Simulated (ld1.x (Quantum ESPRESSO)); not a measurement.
# Carbon: generating and testing a TM potential

Do these settings give a usable potential? It is generated, then checked for transferability, scattering, ghosts and hardness.

Method: ld1.x (Quantum ESPRESSO) 7.5, LDA (PW92), scalar-relativistic.

### Step 1. The design

Typed settings, in words:

* element: carbon (C, Z = 6)
* type: norm-conserving Troullier–Martins (Kleinman–Bylander form)
* frozen core: [He]
* valence charge: 4
* reference configuration: 2s2 2p2
* partial waves: 2s (bound): rc 0.80 bohr; 2p (bound): rc 2.65 bohr
* local potential: all-electron potential smoothed inside 1.05 bohr (lloc = -1)
* core correction: not asked for

The nodes and maxima of the atom's own shells, from an earlier all-electron run, set the scale for the radii.

All-electron outer shells of the reference configuration (LDA (PW92), scalar-relativistic, ld1.x):

```
shell  level (eV)  outermost node (bohr)  outermost maximum (bohr)
   1s     -270.81                      –                      0.18
   2s      -13.64                   0.38                      1.22
   2p       -5.42                      –                      1.19
```

### Step 2. Generating the potential

Input file C.in:

```
 &input
   title='C', zed=6., rel=1, dft='PW', iswitch=3,
   config='[He] 2s2 2p2',
   nld=2, rlderiv=2.90, eminld=-3.0, emaxld=5.0, deld=0.02
 /
 &inputp
   pseudotype=2, tm=.true., lloc=-1, rcloc=1.05,
   nlcc=.false.,
   file_pseudopw='C.UPF', file_wfcaegen='ae.wfc', file_wfcncgen='nc.wfc', file_beta='beta', file_chi='chi'
 /
2
2S  1  0   2.00   0.00  0.80  0.80  0.0
2P  2  1   2.00   0.00  2.65  2.65  0.0
 &test
   configts(1)='2s2 2p2'
 /
```

Command:

```sh
$ ld1.x < C.in > C.out
```

The output, C.out (without the banner and most projector matrices):

```text
     Program LD1 v.7.5
     --------------------------- All-electron run ----------------------------

     C
     scalar relativistic calculation

     atomic number is  6.00
     dft =PW   lsd =0 sic =0 latt =0  beta=0.20 tr2=1.0E-14
     Exchange-correlation= PW
                           (   1   4   0   0   0   0   0)
     mesh =1073 r(mesh) = 100.30751 a.u. xmin = -7.00 dx = 0.01250
     1 Ry =  13.60569312 eV, c = 137.03599908

     n l     nl                  e(Ry)          e(Ha)          e(eV)
     1 0     1S 1( 2.00)       -19.9039        -9.9519      -270.8063
     2 0     2S 1( 2.00)        -1.0025        -0.5012       -13.6393
     2 1     2P 1( 2.00)        -0.3981        -0.1990        -5.4159

     final scf error:  4.4E-15 reached in  19 iterations

     Etot =     -74.881076 Ry,     -37.440538 Ha,   -1018.808934 eV

     Ekin =      74.470655 Ry,      37.235328 Ha,    1013.224880 eV
     Encl =    -175.161028 Ry,     -87.580514 Ha,   -2383.187201 eV
     Eh   =      35.268433 Ry,      17.634216 Ha,     479.851471 eV
     Exc  =      -9.459135 Ry,      -4.729567 Ha,    -128.698085 eV

     normalization and overlap integrals

     s(1S/1S) =  1.000000  <r> =   0.2727  <r2> =    0.1008  r(max) =   0.1752
     s(2S/2S) =  1.000000  <r> =   1.5827  <r2> =    3.0389  r(max) =   1.2162
     s(2P/2P) =  1.000000  <r> =   1.7940  <r2> =    4.2258  r(max) =   1.1862

     ------------------------ End of All-electron run ------------------------

     --------------------- Generating NC pseudopotential ---------------------

      Generating local potential from pseudized AE potential:
      Matching radius rcloc =   1.0500

      Local pseudo, rcloc= 1.060 Estimated cut-off energy=    21.21 Ry

      Wfc   2S  rcut= 0.805  Using Troullier-Martins method

      Wfc   2P  rcut= 2.673  Using Troullier-Martins method

     ------------------- End of pseudopotential generation -------------------

     [... the all-electron block is printed once more ...]


     Computing logarithmic derivative in   2.89942
     Computing logarithmic derivative in   2.89942
     Computing the partial wave expansion
     R is outside the sphere for l=    0 j= 0.00
     R is outside the sphere for l=    1 j= 0.00

     ---------------------- Testing the pseudopotential ----------------------

     C
     scalar relativistic calculation

     atomic number is  6.00   valence charge is  4.00
     dft =PW   lsd =0 sic =0 latt =0  beta=0.20 tr2=1.0E-14
     mesh =1073 r(mesh) = 100.30751 xmin = -7.00 dx = 0.01250

     n l     nl             e AE (Ry)        e PS (Ry)    De AE-PS (Ry)
     1 0     2S   1( 2.00)       -1.00247       -1.00246       -0.00001
     2 1     2P   1( 2.00)       -0.39806       -0.39806        0.00000

     eps = 5.8E-16  iter =  4

     Etot =     -74.881076 Ry,     -37.440538 Ha,   -1018.808934 eV
     Etotps =   -10.550240 Ry,      -5.275120 Ha,    -143.543330 eV

     Ekin =       5.636337 Ry,       2.818169 Ha,      76.686272 eV
     Encl =     -22.908336 Ry,     -11.454168 Ha,    -311.683792 eV
     Ehrt =       8.578982 Ry,       4.289491 Ha,     116.722991 eV
     Ecxc =      -2.708814 Ry,      -1.354407 Ha,     -36.855290 eV
     Epseu=       0.851591 Ry,       0.425796 Ha,      11.586489 eV

     ---------------------- End of pseudopotential test ----------------------
```

Wall time 0.71 s (1 thread of Neoverse-V2, shared host). This counts the later configuration tests of the new file too.

All-electron and pseudo partial waves u(r) = r·R(r), from the program's wave files:

```
r (bohr)   2p AE   2p PS
   0.132  0.0761  0.0236
   0.265  0.2184  0.0918
   0.398  0.3609  0.1955
   0.530  0.4800  0.3201
   0.663  0.5723  0.4509
   0.795  0.6371  0.5702
   0.928  0.6787  0.6669
   1.060  0.7005  0.7320
   1.193  0.7068  0.7647
   1.325  0.7013  0.7683
   1.458  0.6868  0.7497
   1.590  0.6661  0.7169
   1.723  0.6409  0.6768
   1.855  0.6130  0.6352
   1.988  0.5832  0.5948
   2.120  0.5528  0.5577
   2.252  0.5221  0.5237
   2.385  0.4915  0.4918
   2.518  0.4616  0.4616
   2.650  0.4327  0.4327
   2.782  0.4050  0.4050
   2.915  0.3781  0.3781
   3.048  0.3526  0.3526
   3.180  0.3285  0.3285
   3.312  0.3057  0.3057
   3.445  0.2841  0.2841
```

(Continued in part 2 of 2.)
